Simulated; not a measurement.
# ZrSnO4: the cell at several levels of theory

Aim: relax ZrSnO4, cubic fluorite host with PBE, r2SCAN and PBEsol and see how far the functionals disagree on the cell. This is a trial cell built on a prototype, not taken from a measured structure, and it needn't be the compound's ground state.

Code: an electronic-structure code. PAW datasets, plane waves, zero pressure. Note: simulated data, non-magnetic, for a generated structure that need not be the stable one.

## (1) Starting point

This is the cell as the run starts from it, not yet at rest; its lengths are not the crystal's.

The symmetry is P4/mmm (No. 123, tetragonal); conventional cell a = 3.384 Å, c = 4.785 Å, 9.13 Å³ an atom. Around Zr lie 8 O at 2.07 Å; around O lie 2 Zr at 2.07 Å and 2 Sn at 2.07 Å; around Sn lie 8 O at 2.07 Å.

Coordinates:

```cif
data_structure
_symmetry_space_group_name_H-M 'P 1'
_symmetry_Int_Tables_number 1
_cell_length_a 3.3836
_cell_length_b 3.3836
_cell_length_c 4.7851
_cell_angle_alpha 90.000
_cell_angle_beta 90.000
_cell_angle_gamma 90.000
_cell_volume 54.78
loop_
_atom_site_label
_atom_site_type_symbol
_atom_site_fract_x
_atom_site_fract_y
_atom_site_fract_z
_atom_site_occupancy
Zr1 Zr 0.00000 0.00000 0.00000 1
O1 O 0.00000 0.50000 0.75000 1
O2 O 0.00000 0.50000 0.25000 1
Sn1 Sn 0.50000 0.50000 0.50000 1
O3 O 0.50000 0.00000 0.25000 1
O4 O 0.50000 0.00000 0.75000 1
```

## (2) Relaxation with PBE

input.yaml

```yaml
crystal:
  lattice:
    - [3.38359501, 0.0, 0.0]
    - [0.0, 3.38359501, 0.0]
    - [0.0, 0.0, 4.78512595]
  atoms:
    - { symbol: Zr, position: [0.0, 0.0, 0.0] }
    - { symbol: O, position: [0.0, 0.5, 0.75] }
    - { symbol: O, position: [0.0, 0.5, 0.25] }
    - { symbol: Sn, position: [0.5, 0.5, 0.5] }
    - { symbol: O, position: [0.5, 0.0, 0.25] }
    - { symbol: O, position: [0.5, 0.0, 0.75] }
kpoints:
  mp_grid: { grid: [8, 8, 6] }
hamiltonian:
  xc: pbe
scf:
  occupations: { method: fermi_dirac, width: 0.02 }
relax:
  f_tol: 0.005
  cell: {}
output:
  write_density: true
  write_potential: true
  elf: true
  volumetric_format: npy
```

Command:

```sh
$ dft run input.yaml --threads 4 --pin off --max-ram 6451MiB --backend cpu --events-out ev --progress --plain --runs-dir out
```

Log:

```text
Warning: RAYON_NUM_THREADS=4 ignored (pool sized by the plan → 4); use --threads N
Engine: dft, x86_64-unknown-linux-gnu
Pseudopotentials: kind: paw
Pseudopotential: Zr, paw, valence charge 12, recommended cutoff 420 eV (normal), Zr.paw
Pseudopotential: O, paw, valence charge 6, recommended cutoff 420 eV (normal), O.paw
Pseudopotential: Sn, paw, valence charge 14, recommended cutoff 420 eV (normal), Sn.paw
Functional definition: PBE
  parameter kappa = 0.804
  parameter beta = 0.06672455060314922
  exchange = pbe_x(kappa = kappa, mu = beta*pi^2/3)
  correlation = pbe_c(beta = beta)
Crystal: 6 atoms, lattice volume = 54.784 Å³
Basis set: ecut = 420 eV, 1055 PW (Γ), exchange–correlation on 48×48×64 points (8 copies of the dense FFT grid, shifted against one another)
Bands: 31, of which v1, the nominal top of the filled ones, is band 25 counted from 1 (24 counted from 0)
Symmetry: 16 space group operations
Space group: P4/mmm (ITA 123), of the structure as read, at distance tolerance 3.8e-5 Å
k-points: 60 of 384
Non-local potential: Zr, projectors of the file, l = 0: 3, l = 1: 2, l = 2: 2, l = 3: 2
Non-local potential: O, projectors of the file, l = 0: 2, l = 1: 2, l = 2: 1
Non-local potential: Sn, projectors of the file, l = 0: 2, l = 1: 2, l = 2: 2, l = 3: 2
PAW form: soft (Blöchl's): semilocal exchange-correlation on the pseudo side does not see the compensation charge
PAW one-centre angular grid: Zr, 590 points (default); XC on 64 Gauss nodes
PAW one-centre angular grid: O, 110 points (default); XC on 64 Gauss nodes
PAW one-centre angular grid: Sn, 590 points (default); XC on 64 Gauss nodes
Initial density: superposition of atomic densities (neutral atoms: chi_scale 0, normalization atom), corrected by the library's trained network
Initial wavefunctions: pseudopotential atomic-orbital guess
Functional: x = pbe(κ = 0.804, μ = 0.2195149727645171), c = pbe(β = 0.06672455060314922)
SCF iter   1: F=—  HF=-12479.426111 eV  |F-HF|=—  |Δ(HF+E_count)|=         —  Δρ=9.12e-3  dr2=6.89e-2  ethr=1.77e-3  ⟨swp⟩=6.1  Hψ=8437  notcnv=0
preconditioner: auto → Resta (q_TF=auto, 2.687 Å⁻¹)  ε∞=4.3  [insulator: Δε(μ)=1.181 eV  Ē_g=19.020 eV  σ=0.020 eV  W_gap=1.00  n_scr=20 (ndim 8)  ℏωp=34.8 eV  f_vac=0.018  D(μ)=0.00/eV (n_scr^D=0)  ε∞_Penn≈4.3]
SCF iter   2: F=—  HF=-12479.408264 eV  |F-HF|=—  |Δ(HF+E_count)|=   1.78e-2  Δρ=3.55e-3  dr2=8.97e-3  ethr=1.38e-4  ⟨swp⟩=2.3  Hψ=3035  notcnv=0  defer=100
SCF iter   3: F=—  HF=-12479.406335 eV  |F-HF|=—  |Δ(HF+E_count)|=   1.93e-3  Δρ=1.18e-3  dr2=8.33e-4  ethr=1.79e-5  ⟨swp⟩=2.0  Hψ=2690  notcnv=0  defer=100
SCF iter   4: F=—  HF=-12479.406355 eV  |F-HF|=—  |Δ(HF+E_count)|=   1.95e-5  Δρ=3.54e-4  dr2=4.33e-5  ethr=1.67e-6  ⟨swp⟩=2.0  Hψ=2524  notcnv=0  defer=100
SCF iter   5: F=—  HF=-12479.406142 eV  |F-HF|=—  |Δ(HF+E_count)|=   2.12e-4  Δρ=5.12e-5  dr2=9.67e-7  ethr=8.66e-8  ⟨swp⟩=2.0  Hψ=3009  notcnv=0  defer=100
SCF iter   6: F=-12479.406144 eV  HF=-12479.406143 eV  |F-HF|=3.30e-8  |Δ(HF+E_count)|=   1.32e-6  Δρ=8.01e-6  dr2=3.24e-8  ethr=2.00e-10  ⟨swp⟩=9.8  Hψ=13360  notcnv=0
SCF 1 converged in 6 iterations: F = -12479.406144 eV  dr2 = 3.24e-8
relax step   1: F+E_penalty+E_count = -12479.40614353 eV  Δ(F+E_penalty+E_count) = +0.000e0 eV  max|allowed force component| = 4.567e-1 eV/Å  Δτ_max = 0.0000 Å  P = +72.028 GPa  Ω = 54.784 Å³  (6 SCF iters, dr2 threshold 1.00e-7 eV, accepted)
Crystal: 6 atoms, lattice volume = 63.162 Å³
Basis set: ecut = 420 eV, 1245 PW (Γ), exchange–correlation on 48×48×64 points (8 copies of the dense FFT grid, shifted against one another)
Initial density: handed on by an earlier stage of this run
Initial wavefunctions: those handed on with the density
iter 1 solved again at ethr=1.34e-3 eV; its pass at ethr=3.10e-3 eV (dr2=6.70e-1 eV) is discarded
SCF iter   1: F=—  HF=-12481.664654 eV  |F-HF|=—  |Δ(HF+E_count)|=         —  Δρ=3.39e-2  dr2=6.76e-1  ethr=1.34e-3  ⟨swp⟩=1.1  Hψ=11093  notcnv=0
preconditioner: auto → Resta (q_TF=auto, 2.624 Å⁻¹)  ε∞=4.3  [insulator: Δε(μ)=0.725 eV  Ē_g=17.746 eV  σ=0.020 eV  W_gap=1.00  n_scr=20 (ndim 8)  ℏωp=32.4 eV  f_vac=0.053  D(μ)=0.00/eV (n_scr^D=0)  ε∞_Penn≈4.3]
SCF iter   2: F=—  HF=-12481.482302 eV  |F-HF|=—  |Δ(HF+E_count)|=   1.82e-1  Δρ=8.77e-3  dr2=8.22e-2  ethr=1.34e-3  ⟨swp⟩=2.1  Hψ=2953  notcnv=0
SCF iter   3: F=—  HF=-12481.470033 eV  |F-HF|=—  |Δ(HF+E_count)|=   1.23e-2  Δρ=4.31e-3  dr2=1.69e-2  ethr=1.64e-4  ⟨swp⟩=2.3  Hψ=2982  notcnv=0  defer=68
SCF iter   4: F=—  HF=-12481.472000 eV  |F-HF|=—  |Δ(HF+E_count)|=   1.97e-3  Δρ=1.49e-3  dr2=1.70e-3  ethr=3.39e-5  ⟨swp⟩=2.1  Hψ=2821  notcnv=0  defer=72
SCF iter   5: F=—  HF=-12481.473747 eV  |F-HF|=—  |Δ(HF+E_count)|=   1.75e-3  Δρ=2.90e-4  dr2=4.74e-5  ethr=3.40e-6  ⟨swp⟩=2.0  Hψ=2823  notcnv=0  defer=73
SCF iter   6: F=—  HF=-12481.474062 eV  |F-HF|=—  |Δ(HF+E_count)|=   3.16e-4  Δρ=5.60e-5  dr2=1.59e-6  ethr=9.47e-8  ⟨swp⟩=2.5  Hψ=3300  notcnv=0  defer=73
SCF iter   7: F=-12481.474067 eV  HF=-12481.474067 eV  |F-HF|=2.37e-7  |Δ(HF+E_count)|=   4.19e-6  Δρ=1.33e-5  dr2=7.23e-8  ethr=1.20e-9  ⟨swp⟩=9.7  Hψ=12670  notcnv=0
SCF 2 converged in 7 iterations: F = -12481.474067 eV  dr2 = 7.23e-8
relax step   2: F+E_penalty+E_count = -12481.47406684 eV  Δ(F+E_penalty+E_count) = -2.068e0 eV  max|allowed force component| = 2.013e-1 eV/Å  Δτ_max = 0.0117 Å  P = +14.852 GPa  Ω = 63.162 Å³  energy of the carried Pulay correction = -4.987e-2 eV  (7 SCF iters, dr2 threshold 6.00e-7 eV, accepted)
Crystal: 6 atoms, lattice volume = 65.828 Å³
Basis set: ecut = 420 eV, 1281 PW (Γ), exchange–correlation on 48×48×64 points (8 copies of the dense FFT grid, shifted against one another)
iter 1 solved again at ethr=8.80e-5 eV; its pass at ethr=3.10e-3 eV (dr2=4.40e-2 eV) is discarded
SCF iter   1: F=—  HF=-12481.621433 eV  |F-HF|=—  |Δ(HF+E_count)|=         —  Δρ=8.82e-3  dr2=4.46e-2  ethr=8.80e-5  ⟨swp⟩=1.7  Hψ=9749  notcnv=0
preconditioner: auto → Resta (q_TF=auto, 2.606 Å⁻¹)  ε∞=4.3  [insulator: Δε(μ)=0.698 eV  Ē_g=17.396 eV  σ=0.020 eV  W_gap=1.00  n_scr=20 (ndim 8)  ℏωp=31.7 eV  f_vac=0.040  D(μ)=0.00/eV (n_scr^D=0)  ε∞_Penn≈4.3]
SCF iter   2: F=—  HF=-12481.609706 eV  |F-HF|=—  |Δ(HF+E_count)|=   1.17e-2  Δρ=2.35e-3  dr2=5.00e-3  ethr=8.80e-5  ⟨swp⟩=2.0  Hψ=3046  notcnv=0
SCF iter   3: F=—  HF=-12481.609107 eV  |F-HF|=—  |Δ(HF+E_count)|=   5.99e-4  Δρ=1.21e-3  dr2=1.28e-3  ethr=1.00e-5  ⟨swp⟩=2.5  Hψ=2950  notcnv=0
SCF iter   4: F=—  HF=-12481.609240 eV  |F-HF|=—  |Δ(HF+E_count)|=   1.32e-4  Δρ=3.52e-4  dr2=1.01e-4  ethr=2.55e-6  ⟨swp⟩=2.3  Hψ=3079  notcnv=0
SCF iter   5: F=—  HF=-12481.609834 eV  |F-HF|=—  |Δ(HF+E_count)|=   5.94e-4  Δρ=7.03e-5  dr2=3.13e-6  ethr=2.02e-7  ⟨swp⟩=2.1  Hψ=2511  notcnv=0
SCF iter   6: F=-12481.609842 eV  HF=-12481.609842 eV  |F-HF|=1.58e-7  |Δ(HF+E_count)|=   8.23e-6  Δρ=1.29e-5  dr2=7.38e-8  ethr=1.20e-9  ⟨swp⟩=9.8  Hψ=13014  notcnv=0
SCF 3 converged in 6 iterations: F = -12481.609842 eV  dr2 = 7.38e-8
  Residual-converged pass: ⟨swp⟩=1.0  Hψ=2101  notcnv=0  max |occ|·‖R‖ = 7.1e-9 eV (tolerance 1.0e-8 eV)  dr2=7.38e-8  dr2_onsite=1.00e-8  max |Δocc| = 3.9e-20
relax step   3: F+E_penalty+E_count = -12481.60984195 eV  Δ(F+E_penalty+E_count) = -1.358e-1 eV  max|allowed force component| = 1.428e-2 eV/Å  Δτ_max = 0.0100 Å  P = +3.173 GPa  Ω = 65.828 Å³  energy of the carried Pulay correction = -6.429e-2 eV  (6 SCF iters, dr2 threshold 6.00e-7 eV, accepted)
[... 9 lines left out ...]
relax step   4: F+E_penalty+E_count = -12481.61341851 eV  Δ(F+E_penalty+E_count) = -3.577e-3 eV  max|allowed force component| = 8.941e-3 eV/Å  Δτ_max = 0.0002 Å  P = -0.306 GPa  Ω = 66.714 Å³  energy of the carried Pulay correction = -6.895e-2 eV  (5 SCF iters, dr2 threshold 6.00e-7 eV, accepted)
[... 8 lines left out ...]
relax step   5: F+E_penalty+E_count = -12481.61387017 eV  Δ(F+E_penalty+E_count) = -4.517e-4 eV  max|allowed force component| = 8.057e-3 eV/Å  Δτ_max = 0.0006 Å  P = -0.062 GPa  Ω = 66.654 Å³  energy of the carried Pulay correction = -6.863e-2 eV  (4 SCF iters, dr2 threshold 6.00e-7 eV, accepted)
[... 8 lines left out ...]
relax step   6: F+E_penalty+E_count = -12481.61398238 eV  Δ(F+E_penalty+E_count) = -1.122e-4 eV  max|allowed force component| = 2.323e-4 eV/Å  Δτ_max = 0.0004 Å  P = +0.000 GPa  Ω = 66.636 Å³  energy of the carried Pulay correction = -6.854e-2 eV  (4 SCF iters, dr2 threshold 3.24e-8 eV, accepted)
[... 13 lines left out ...]
relax step   7: F+E_penalty+E_count = -12481.79982989 eV  Δ(F+E_penalty+E_count) = -1.858e-1 eV  max|allowed force component| = 1.155e-2 eV/Å  Δτ_max = 0.0000 Å  P = +3.602 GPa  Ω = 66.636 Å³  stress off target by 3.61e0 GPa  SCF on the basis re-selected at this cell (its energy is not comparable with the rows above)  (8 SCF iters)
[... 11 lines left out ...]
relax step   8: F+E_penalty+E_count = -12481.80612709 eV  Δ(F+E_penalty+E_count) = -6.297e-3 eV  max|allowed force component| = 1.626e-2 eV/Å  Δτ_max = 0.0011 Å  P = +0.145 GPa  Ω = 67.693 Å³  energy of the carried Pulay correction = -5.963e-3 eV  (5 SCF iters, dr2 threshold 6.00e-7 eV, accepted)
[... 8 lines left out ...]
relax step   9: F+E_penalty+E_count = -12481.80588293 eV  Δ(F+E_penalty+E_count) = +2.442e-4 eV  max|allowed force component| = 1.704e-3 eV/Å  Δτ_max = 0.0008 Å  P = +0.009 GPa  Ω = 67.741 Å³  energy of the carried Pulay correction = -6.256e-3 eV  (4 SCF iters, dr2 threshold 5.67e-8 eV, accepted)
iter 1 solved again at ethr=2.80e-8 eV; its pass at ethr=3.10e-3 eV (dr2=1.40e-5 eV) is discarded
SCF iter   1: F=—  HF=-12481.812354 eV  |F-HF|=—  |Δ(HF+E_count)|=         —  Δρ=2.08e-4  dr2=3.14e-6  ethr=2.80e-8  ⟨swp⟩=3.1  Hψ=13810  notcnv=0
preconditioner: auto → Resta (q_TF=auto, 2.594 Å⁻¹)  ε∞=4.3  [insulator: Δε(μ)=0.648 eV  Ē_g=17.172 eV  σ=0.020 eV  W_gap=1.00  n_scr=20 (ndim 8)  ℏωp=31.3 eV  f_vac=0.036  D(μ)=0.00/eV (n_scr^D=0)  ε∞_Penn≈4.3]
SCF iter   2: F=—  HF=-12481.812290 eV  |F-HF|=—  |Δ(HF+E_count)|=   6.37e-5  Δρ=1.01e-4  dr2=9.30e-7  ethr=6.29e-9  ⟨swp⟩=2.0  Hψ=2820  notcnv=0
SCF iter   3: F=—  HF=-12481.812319 eV  |F-HF|=—  |Δ(HF+E_count)|=   2.92e-5  Δρ=3.99e-5  dr2=1.12e-7  ethr=1.86e-9  ⟨swp⟩=2.2  Hψ=2296  notcnv=0
SCF iter   4: F=—  HF=-12481.812324 eV  |F-HF|=—  |Δ(HF+E_count)|=   4.60e-6  Δρ=2.13e-6  dr2=3.13e-9  ethr=2.24e-10  ⟨swp⟩=2.0  Hψ=2820  notcnv=0
SCF iter   5: F=—  HF=-12481.812324 eV  |F-HF|=—  |Δ(HF+E_count)|=   5.53e-9  Δρ=6.83e-7  dr2=4.88e-10  ethr=6.26e-12  ⟨swp⟩=2.1  Hψ=2527  notcnv=0
SCF iter   6: F=-12481.812324 eV  HF=-12481.812324 eV  |F-HF|=3.64e-11  |Δ(HF+E_count)|=  8.75e-10  Δρ=2.21e-7  dr2=3.36e-11  ethr=1.00e-12  ⟨swp⟩=4.7  Hψ=10327  notcnv=0
SCF 10 converged in 6 iterations: F = -12481.812324 eV  dr2 = 3.36e-11
relax step  10: F+E_penalty+E_count = -12481.81232396 eV  Δ(F+E_penalty+E_count) = -6.441e-3 eV  max|allowed force component| = 1.969e-3 eV/Å  Δτ_max = 0.0000 Å  P = +0.030 GPa  Ω = 67.741 Å³  stress off target by 3.59e-2 GPa  SCF on the basis re-selected at this cell (its energy is not comparable with the rows above)  (6 SCF iters)
basis re-selected at this cell: Δ(F+E_penalty+E_count) = -6.441e-3 eV, ΔP = +0.021 GPa vs the last step (what re-selecting the basis moved, of the pressure what is left beyond the Pulay correction that the steps carried, after the strain that the cell walked since its last selection, with what the two solves' SCF thresholds leave and, on support functions, any second-order correction that the steps lacked; it is no measure of the basis error at this ecutwfc). This SCF's stress stands 3.59e-2 GPa from its target on what of the cell is left free (relax.cell.stress_tol is 5.00e-2 GPa) and its largest allowed force component is 1.97e-3 eV/Å (relax.f_tol is 5.00e-3 eV/Å): within both
SCF converged after 6 iterations
Free energy (F): -12481.812324 eV
Harris-Foulkes:  -12481.812324 eV  (|F-HF|=3.64e-11)
Internal energy: -12481.812324 eV  (E = F + TS)
E sigma→0 (E₀):  -12481.812324 eV
Fermi energy:    11.776768 eV
--- Per-component energies (eV) ---
  E_band       = -94.026438
  E_kinetic    = 1226.457828
  E_local      = -2398.102851  (includes V_loc(G=0)·N_el)
  E_nonlocal   = 237.981460
  E_hartree    = 1048.828406
  E_xc         = -838.794335
  E_vxc        = -664.017041  (∫ρ·V_xc dr)
  E_paw        = -7732.424241  (= ΣΔE_a)
  E_vpaw       = -594.012793  (= ΣTr[D̂ρ^β])
  E_aug_tail   = 0.009873  (compensation charges beyond the density's cutoff)
  E_ewald      = -4025.768464
  E_smearing   = -0.000000  (= −TS)
  E_closure    = -0.000000  (closes the sum)
  Σ components = -12481.812324   (vs F -12481.812324, Δ=0.00e0)
--- Forces (eV/Å), atoms counted from 1 ---
  atom   1  Zr     0.00000000     0.00000000     0.00000000
  atom   2  O      0.00000000     0.00000000    -0.00196937
  atom   3  O      0.00000000     0.00000000     0.00196937
  atom   4  Sn    -0.00000000    -0.00000000     0.00000000
  atom   5  O      0.00000000     0.00000000     0.00196937
  atom   6  O      0.00000000     0.00000000    -0.00196937
  max |Σ_I F_I| component: 6.94e-18 eV/Å
--- Stress (GPa, compression-positive) ---
        0.035946       0.000000       0.000000
        0.000000       0.035946       0.000000
        0.000000       0.000000       0.018389
  P = ⅓ Tr σ = 0.0301 GPa (0.301 kbar)
--- Band table (eV; the first three rows and the last of 60) ---
  k-point 0: bands = ["-36.7930", "-14.9634", "-14.7307", "-14.7307", "-9.4682", "-9.1436", "-9.1436", "-9.1237", "-9.0545", "-7.3562", "-5.4880", "-4.7926", "-4.2492", "4.4621", "7.0030", "7.0030", "7.1773", "7.1773", "7.3770", "10.4959", "10.6552", "10.6552", "10.8573", "10.8573", "11.3578", "12.0935", "15.2332", "15.5661", "18.2861", "18.6266", "19.4220"]
  k-point 1: bands = ["-36.7930", "-14.9674", "-14.7307", "-14.7307", "-9.4645", "-9.1432", "-9.1432", "-9.1233", "-9.0545", "-7.2481", "-5.6381", "-4.8182", "-4.2367", "4.7463", "6.6151", "6.6151", "7.5593", "7.6547", "7.6547", "9.6872", "10.5076", "10.5076", "10.9312", "10.9312", "11.0544", "12.7417", "15.2335", "15.5716", "17.8788", "18.7751", "18.9734"]
  k-point 2: bands = ["-36.7929", "-14.9754", "-14.7308", "-14.7308", "-9.4568", "-9.1424", "-9.1424", "-9.1223", "-9.0545", "-6.9438", "-6.0230", "-4.8661", "-4.2145", "5.5053", "6.3114", "6.3114", "8.0365", "8.1799", "8.1799", "8.3715", "10.2231", "10.2231", "10.3604", "11.0299", "11.0299", "13.6641", "15.2343", "15.4253", "17.3187", "18.4689", "18.4689"]
  k-point 59: bands = ["-36.7656", "-15.0723", "-15.0723", "-14.7743", "-9.3815", "-9.3815", "-9.1072", "-9.0775", "-9.0568", "-5.8435", "-5.8435", "-4.4600", "-4.4600", "3.4669", "5.0302", "6.8816", "7.6227", "7.8563", "7.8563", "9.6094", "9.6094", "10.0161", "11.1593", "11.1880", "11.4456", "15.0061", "15.5757", "15.8367", "17.1075", "17.1075", "18.5411"]
--- Relaxed structure (8 steps of the walk, 8 accepted, 2 SCFs on fresh bases) ---
  F+E_penalty+E_count = -12481.81232396 eV   max|allowed force component| = 1.969e-3 eV/Å   (the final SCF, on the basis selected at the relaxed cell)
  cell:  # Å, volume = 67.7414 Å³
    - [3.631968719149015, -1.726532322251578e-33, 0.0]
    - [-1.726532322251578e-33, 3.631968719149015, 0.0]
    - [0.0, 0.0, 5.135351500816108]
  atoms:
    - { symbol: Zr, position: [1.185825738289744e-36, 5.810546117619744e-35, 0.0] }
    - { symbol: O, position: [1.5904887714811183e-34, 0.5000000000000001, 0.7501393752477131] }
    - { symbol: O, position: [1.2347410499941953e-34, 0.5000000000000001, 0.2498606247522871] }
    - { symbol: Sn, position: [0.5000000000000001, 0.5000000000000001, 0.5000000000000001] }
    - { symbol: O, position: [0.5000000000000001, 1.1858257382897268e-36, 0.2498606247522871] }
    - { symbol: O, position: [0.5000000000000001, -5.9291286914487195e-36, 0.7501393752477131] }
```

It took 14 s on 4 threads of Intel Xeon Platinum 8488C (Sapphire Rapids), shared host; peak memory 0.51 GiB.

Step by step:

```
step  energy change (meV/atom)  largest force (eV/Å)  pressure (GPa)  volume (Å³/atom)
   1                       0.0                0.4567           72.03             9.131
   2                    -344.7                0.2013           14.85            10.527
   3                    -367.3                0.0143            3.17            10.971
   4                    -367.9                0.0089           -0.31            11.119
   5                    -368.0                0.0081           -0.06            11.109
   6                    -368.0                0.0002            0.00            11.106
   7                    -398.9                0.0115            3.60            11.106
   8                    -400.0                0.0163            0.15            11.282
   9                    -400.0                0.0017            0.01            11.290
  10                    -401.0                0.0020            0.03            11.290
```

Steps 7, 10 solve the same cell on a plane-wave basis chosen anew, so the energy can jump there without a move.

The table lists every geometry solved, with passes on a fresh basis, whose energies don't compare exactly with the rows above.

|  | before | after | change |
| --- | --- | --- | --- |
| a (Å) | 3.384 | 3.632 | +7.34 % |
| c (Å) | 4.785 | 5.135 | +7.32 % |
| volume (Å³/atom) | 9.131 | 11.290 | +23.65 % |
| shortest distance (Å) | 2.072 | 2.224 | +7.31 % |
| space group | P4/mmm | P4/mmm | same |

Density in a lattice plane of the grid's cell (edges 3.63 and 5.14 Å, at 0.000 of the third edge), which holds Zr and O.

Values in e/Å³, 12 rows by 8 columns:
```
3.97 2.84 0.68 0.47 0.65 0.47 0.68 2.84
1.12 0.68 0.53 1.91 3.94 1.91 0.53 0.68
0.12 0.15 0.54 3.63 7.34 3.63 0.54 0.15
0.04 0.08 0.32 1.75 3.87 1.75 0.32 0.08
0.02 0.04 0.12 0.37 0.62 0.37 0.12 0.04
0.02 0.03 0.06 0.13 0.19 0.13 0.06 0.03
0.02 0.04 0.12 0.37 0.62 0.37 0.12 0.04
0.04 0.08 0.32 1.75 3.87 1.75 0.32 0.08
0.12 0.15 0.54 3.63 7.34 3.63 0.54 0.15
1.12 0.68 0.53 1.91 3.94 1.91 0.53 0.68
3.97 2.84 0.68 0.47 0.65 0.47 0.68 2.84
2.61 3.84 0.93 0.21 0.20 0.21 0.93 3.84
```
Columns run along the first of these edges and rows up along the second, over one cell in 8 and 12 even steps from the bottom left corner. Atoms in the plane (fractional): Zr at (0.00, 0.00), O at (0.50, 0.25), O at (0.50, 0.75).

ELF in the same plane.

Values, 12 rows by 8 columns:
```
0.68 0.80 0.29 0.45 0.64 0.45 0.29 0.80
0.58 0.36 0.36 0.84 0.74 0.84 0.36 0.36
0.04 0.08 0.64 0.79 0.33 0.79 0.64 0.08
0.02 0.08 0.55 0.80 0.74 0.80 0.55 0.08
0.01 0.03 0.20 0.48 0.59 0.48 0.20 0.03
0.01 0.01 0.04 0.06 0.07 0.06 0.04 0.01
0.01 0.03 0.20 0.48 0.59 0.48 0.20 0.03
0.02 0.08 0.55 0.80 0.74 0.80 0.55 0.08
0.04 0.08 0.64 0.79 0.33 0.79 0.64 0.08
0.58 0.36 0.36 0.84 0.74 0.84 0.36 0.36
0.68 0.80 0.29 0.45 0.64 0.45 0.29 0.80
0.00 0.70 0.47 0.08 0.09 0.08 0.47 0.70
```
Columns run along the first of these edges and rows up along the second, over one cell in 8 and 12 even steps from the bottom left corner. Atoms in the plane (fractional): Zr at (0.00, 0.00), O at (0.50, 0.25), O at (0.50, 0.75).

Both are smooth fields of the valence electrons: close to the nuclei they are not physical.

The highest ELF values outside the cores: 0.84 in the shell around O, 0.6 Å from O.

[end of part 1 of 3]
